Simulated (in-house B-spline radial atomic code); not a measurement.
# At⁸¹⁺: ionisation energy by several methods

How far do functionals differ on the ionisation energy of At⁸¹⁺? Each run solves At⁸¹⁺ and then the next ion ([He] 2s1).

Program: in-house B-spline radial atomic code version 1. Level of theory: scalar-relativistic (X2C), several functionals, spin-polarised; spherical all-electron atom at the radial basis limit. These are calculated values, not measurements, unless marked.

### 1 What is computed

- element: astatine (Z = 85)
- charge: +81
- electrons: 4
- configuration: [He] 2s2
- nucleus: Fermi, rms radius 5.539 fm

The outer shells:

[He] 2s2
```
[He] core
2s [↑↓]
```

Where spins are not typed, each open shell is filled with up spins first.

### 2 TPSSh

The run's settings:

```ini
Z = 85
electrons = 4.0
configuration = [He] 2s2
hamiltonian = x2c
method = tpssh
spin_polarised = True
nucleus = fermi
rms_radius = 5.539118752509976
mass_number = 210
atomic_mass = 209.987147423
speed_of_light = 137.035999084
```

Main fields of the result record, rounded:

```text
status: converged
scf [iteration, energy, orbital gradient]:
  - [1, -10008.170562, 0.214]
  - [2, -10008.1732354, 0.00069]
  - [3, -10008.1732354, 0.000346]
  - [4, -10008.1732354, 0.000174]
  - [5, -10008.1732354, 2.09e-06]
  - [6, -10008.1732354, 1.23e-06]
  - [7, -10008.1732354, 4.93e-07]
energy [hartree]: {"total": -10008.1732354, "kinetic": 13044.5683175, "nuclear": -23215.5819473, "coulomb": 253.907837672, "exact_exchange": -8.92334303566, "xc": -82.1441001311}
orbitals [hartree, bohr; up spins, the down spins are equal]:
  - ["name", "occ", "eps", "<r>", "<r^2>", "<1/r>", "r_max"]
  - ["1s up", 1.0, -3914.8927, 0.014334, 0.00029271, 121.55, 0.0082549]
  - ["2s up", 1.0, -979.2809, 0.060903, 0.004445, 30.082, 0.052783]
sum_r [bohr^k]: {"-1": 303.2712, "1": 0.1504754, "2": 0.009475318}
radius_at_0.001 [bohr]: 0.2456
radius_enclosing [bohr]: {"0.5": 0.02816, "0.9": 0.0803, "0.99": 0.1224}
slater [hartree]:
  F0(1s up,1s up): 67.571
  F0(1s up,1s down): 67.571
  F0(1s up,2s up): 22.209
  G0(1s up,2s up): 3.3486
  F0(1s up,2s down): 22.209
  F0(1s down,1s down): 67.571
  F0(1s down,2s up): 22.209
  F0(1s down,2s down): 22.209
  G0(1s down,2s down): 3.3486
  F0(2s up,2s up): 14.965
  F0(2s up,2s down): 14.965
  F0(2s down,2s down): 14.965
ionisation_energy [hartree]: 984.26818
```

It took 0.12 s on 1 thread, shared host.

The run also solves the next ion with the same method; the record keeps the difference, ionisation_energy. radius_at_0.001 is where the density falls to 0.001 electrons per bohr³. Meta-GGA runs start from a PBE run whose iterations are not counted.

Radial density 4πr²n(r) and radial functions P(r) = rR(r):

```
r (bohr)     4πr²n  1s down  2s down
0.000867     20.32   2.9439   1.2213
 0.00116     28.49   3.4881   1.4419
 0.00155     39.26   4.0976   1.6848
 0.00207     52.91   4.7626   1.9426
 0.00276     69.18   5.4554   2.1979
 0.00369     87.21   6.1416   2.4257
 0.00493     104.2   6.7412   2.5768
 0.00659     115.8   7.1553   2.5844
 0.00880     116.5   7.2591   2.3604
  0.0118     102.4   6.9249   1.7976
  0.0157     76.00   6.1051   0.8522
  0.0210     46.87   4.8149  -0.5023
  0.0280     30.15   3.2933  -2.0565
  0.0375     30.70   1.8376  -3.4601
  0.0501     35.80   0.7919  -4.1561
  0.0669     29.17   0.2407  -3.8116
  0.0894     13.55   0.0454  -2.6029
   0.119     3.163   0.0047  -1.2576
   0.160    0.2733   0.0002  -0.3696
   0.213  0.007763   0.0000  -0.0623
```

On the record's full grid the radial density has clear maxima near r = 0.0076, 0.050 bohr.

X-ray form factor of the spherical density:

```csv
sinθ/λ (1/Å),f (electrons)
0,4.000
0.1,3.999
0.2,3.997
0.3,3.994
0.4,3.989
0.6,3.975
0.8,3.956
1,3.931
1.4,3.867
1.8,3.785
2.5,3.604
4,3.122
6,2.478
```

### 3 BP86

Settings: those of step 2 with these lines changed.

```diff
@@ -4,3 +4,3 @@
 hamiltonian = x2c
-method = tpssh
+method = b88,p86
 spin_polarised = True
```

Main fields:

```text
status: converged
scf [iteration, energy, orbital gradient]:
  - [1, -10002.2699921, 9.8]
  - [2, -10009.4802849, 0.117]
  - [3, -10009.4812189, 0.0578]
  - [4, -10009.4814461, 0.0285]
  - [5, -10009.4815191, 0.000374]
  - [6, -10009.4815191, 1.35e-07]
energy [hartree]: {"total": -10009.4815191, "kinetic": 13049.8032544, "nuclear": -23220.8242258, "coulomb": 253.924665935, "xc": -92.3852137237}
orbitals [hartree, bohr; up spins, the down spins are equal]:
  - ["name", "occ", "eps", "<r>"]
  - ["1s up", 1.0, -3911.3032, 0.014339]
  - ["2s up", 1.0, -978.63988, 0.060893]
sum_r [bohr^k]: {"-1": 303.3571, "1": 0.1504635, "2": 0.009473849}
ionisation_energy [hartree]: 984.431663
```

Run time: 0.06 s. Hardware: 1 thread, shared host.

### 4 OLYP

Settings: those of step 3 with these lines changed.

```diff
@@ -4,3 +4,3 @@
 hamiltonian = x2c
-method = b88,p86
+method = optx,lyp
 spin_polarised = True
```

Main fields:

```text
status: converged
scf [iteration, energy, orbital gradient]:
  - [1, -10001.3569491, 9.87]
  - [2, -10008.544529, 0.106]
  - [3, -10008.5453307, 0.0525]
  - [4, -10008.5455261, 0.0259]
  - [5, -10008.545589, 0.000319]
  - [6, -10008.545589, 1.37e-06]
  - [7, -10008.545589, 2.47e-08]
energy [hartree]: {"total": -10008.545589, "kinetic": 13047.9246931, "nuclear": -23218.9280786, "coulomb": 253.903255003, "xc": -91.4454584983}
orbitals [hartree, bohr; up spins, the down spins are equal]:
  - ["name", "occ", "eps", "<r>"]
  - ["1s up", 1.0, -3910.5361, 0.014337]
  - ["2s up", 1.0, -978.61429, 0.060904]
sum_r [bohr^k]: {"-1": 303.3298, "1": 0.150482, "2": 0.00947646}
ionisation_energy [hartree]: 984.202189
```

Wall time 0.06 s (1 thread, shared host).

### 5 PBEsol

Settings: those of step 4 with these lines changed.

```diff
@@ -4,3 +4,3 @@
 hamiltonian = x2c
-method = optx,lyp
+method = pbesol
 spin_polarised = True
```

Main fields:

```text
status: converged
scf [iteration, energy, orbital gradient]:
  - [1, -9996.98240648, 9.72]
  - [2, -10004.0134556, 0.115]
  - [3, -10004.014354, 0.0566]
  - [4, -10004.0145725, 0.028]
  - [5, -10004.0146428, 0.000364]
  - [6, -10004.0146428, 1.33e-07]
energy [hartree]: {"total": -10004.0146428, "kinetic": 13039.5066351, "nuclear": -23210.4682452, "coulomb": 253.826365904, "xc": -86.8793985799}
orbitals [hartree, bohr; up spins, the down spins are equal]:
  - ["name", "occ", "eps", "<r>"]
  - ["1s up", 1.0, -3909.3344, 0.014344]
  - ["2s up", 1.0, -978.17011, 0.060913]
sum_r [bohr^k]: {"-1": 303.2044, "1": 0.150515, "2": 0.009480153}
ionisation_energy [hartree]: 983.935917
```

It took 0.05 s on 1 thread, shared host.

### 6 LC-ωPBE

Settings: those of step 5 with these lines changed.

```diff
@@ -4,3 +4,3 @@
 hamiltonian = x2c
-method = pbesol
+method = lc_wpbe
 spin_polarised = True
```

Main fields:

```text
status: converged
scf [iteration, energy, orbital gradient]:
  - [1, -10001.4094662, 9.77]
  - [2, -10008.6029917, 0.118]
  - [3, -10008.6039421, 0.0584]
  - [4, -10008.6041732, 0.0288]
  - [5, -10008.6042475, 0.000383]
  - [6, -10008.6042475, 1.72e-07]
energy [hartree]: {"total": -10008.6042475, "kinetic": 13049.0192951, "nuclear": -23220.0302025, "coulomb": 253.910105384, "exact_exchange": -0.90247537927, "xc": -90.6009700704}
orbitals [hartree, bohr; up spins, the down spins are equal]:
  - ["name", "occ", "eps", "<r>"]
  - ["1s up", 1.0, -3911.2722, 0.01434]
  - ["2s up", 1.0, -978.74377, 0.060899]
sum_r [bohr^k]: {"-1": 303.3462, "1": 0.1504777, "2": 0.009476184}
ionisation_energy [hartree]: 984.399171
```

Wall time 0.07 s (1 thread, shared host).

### 7 B3LYP

Settings: those of step 6 with these lines changed.

```diff
@@ -4,3 +4,3 @@
 hamiltonian = x2c
-method = lc_wpbe
+method = b3lyp
 spin_polarised = True
```

Main fields:

```text
status: converged
scf [iteration, energy, orbital gradient]:
  - [1, -10000.5383016, 9.81]
  - [2, -10007.6874675, 0.0922]
  - [3, -10007.6880467, 0.0456]
  - [4, -10007.6881884, 0.0226]
  - [5, -10007.6882343, 0.000237]
  - [6, -10007.6882343, 6.5e-07]
energy [hartree]: {"total": -10007.6882343, "kinetic": 13045.0783922, "nuclear": -23216.0828111, "coulomb": 253.893942849, "exact_exchange": -17.8451980466, "xc": -72.73256022}
orbitals [hartree, bohr; up spins, the down spins are equal]:
  - ["name", "occ", "eps", "<r>"]
  - ["1s up", 1.0, -3916.0334, 0.014337]
  - ["2s up", 1.0, -979.62948, 0.060904]
sum_r [bohr^k]: {"-1": 303.2833, "1": 0.1504822, "2": 0.009476363}
ionisation_energy [hartree]: 984.231301
```

It took 0.16 s on 1 thread, shared host.

### 8 exchange-only LDA

Settings: those of step 7 with these lines changed.

```diff
@@ -4,3 +4,3 @@
 hamiltonian = x2c
-method = b3lyp
+method = lda,
 spin_polarised = True
```

Main fields:

```text
status: converged
scf [iteration, energy, orbital gradient]:
  - [1, -9989.66825784, 9.58]
  - [2, -9996.44312163, 0.114]
  - [3, -9996.44399826, 0.056]
  - [4, -9996.44421152, 0.0276]
  - [5, -9996.44428006, 0.000364]
  - [6, -9996.44428008, 1.48e-07]
energy [hartree]: {"total": -9996.44428008, "kinetic": 13024.4293123, "nuclear": -23195.3110209, "coulomb": 253.695804653, "xc": -79.2583761805}
orbitals [hartree, bohr; up spins, the down spins are equal]:
  - ["name", "occ", "eps", "<r>"]
  - ["1s up", 1.0, -3907.015, 0.014353]
  - ["2s up", 1.0, -977.56894, 0.060934]
sum_r [bohr^k]: {"-1": 302.9786, "1": 0.1505727, "2": 0.009486603}
ionisation_energy [hartree]: 983.267342
```

Wall time 0.05 s (1 thread, shared host).

### 9 Results

| method | rung | total energy (hartree) | ΔSCF (eV) | −ε highest (eV) | ΔSCF less tabulated (eV) |
| --- | --- | --- | --- | --- | --- |
| exchange-only LDA | LDA | -9996.4443 | 26756.1 | 26601.0 (2s up) | +26.1 |
| BP86 | GGA | -10009.4815 | 26787.8 | 26630.1 (2s up) | +57.8 |
| OLYP | GGA | -10008.5456 | 26781.5 | 26629.5 (2s up) | +51.5 |
| PBEsol | GGA | -10004.0146 | 26774.3 | 26617.4 (2s up) | +44.3 |
| TPSSh | global hybrid | -10008.1732 | 26783.3 | 26647.6 (2s up) | +53.3 |
| B3LYP | global hybrid | -10007.6882 | 26782.3 | 26657.1 (2s up) | +52.3 |
| LC-ωPBE | range-separated hybrid | -10008.6042 | 26786.9 | 26633.0 (2s up) | +56.9 |

**Reading.** Against the tabulated ionisation energy, 26730 ± 160 eV (tabulated theoretical; NIST Atomic Spectra Database), the best here is exchange-only LDA (+26.1 eV) and the worst BP86 (+57.8 eV, or 0.22 %). Mean absolute error by rung (exchange-only levels left out): GGA 51.17 eV, global hybrid 52.80 eV, range-separated hybrid 56.87 eV. The table's own uncertainty is as large as these misses, so the order means little. Relativistic terms that these runs lack can be as large as the gaps between close methods, so the nearest may be so by luck. Spin-orbit coupling is left out.

Cost against accuracy (CPU time on one thread of a shared host; * marks runs that also wrote radial tables):

| method | CPU time | miss (eV) |
| --- | --- | --- |
| exchange-only LDA | 0.05 s | +26.1 |
| PBEsol | 0.05 s | +44.3 |
| BP86* | 0.06 s | +57.8 |
| OLYP* | 0.06 s | +51.5 |
| LC-ωPBE | 0.07 s | +56.9 |
| TPSSh* | 0.12 s | +53.3 |
| B3LYP | 0.16 s | +52.3 |
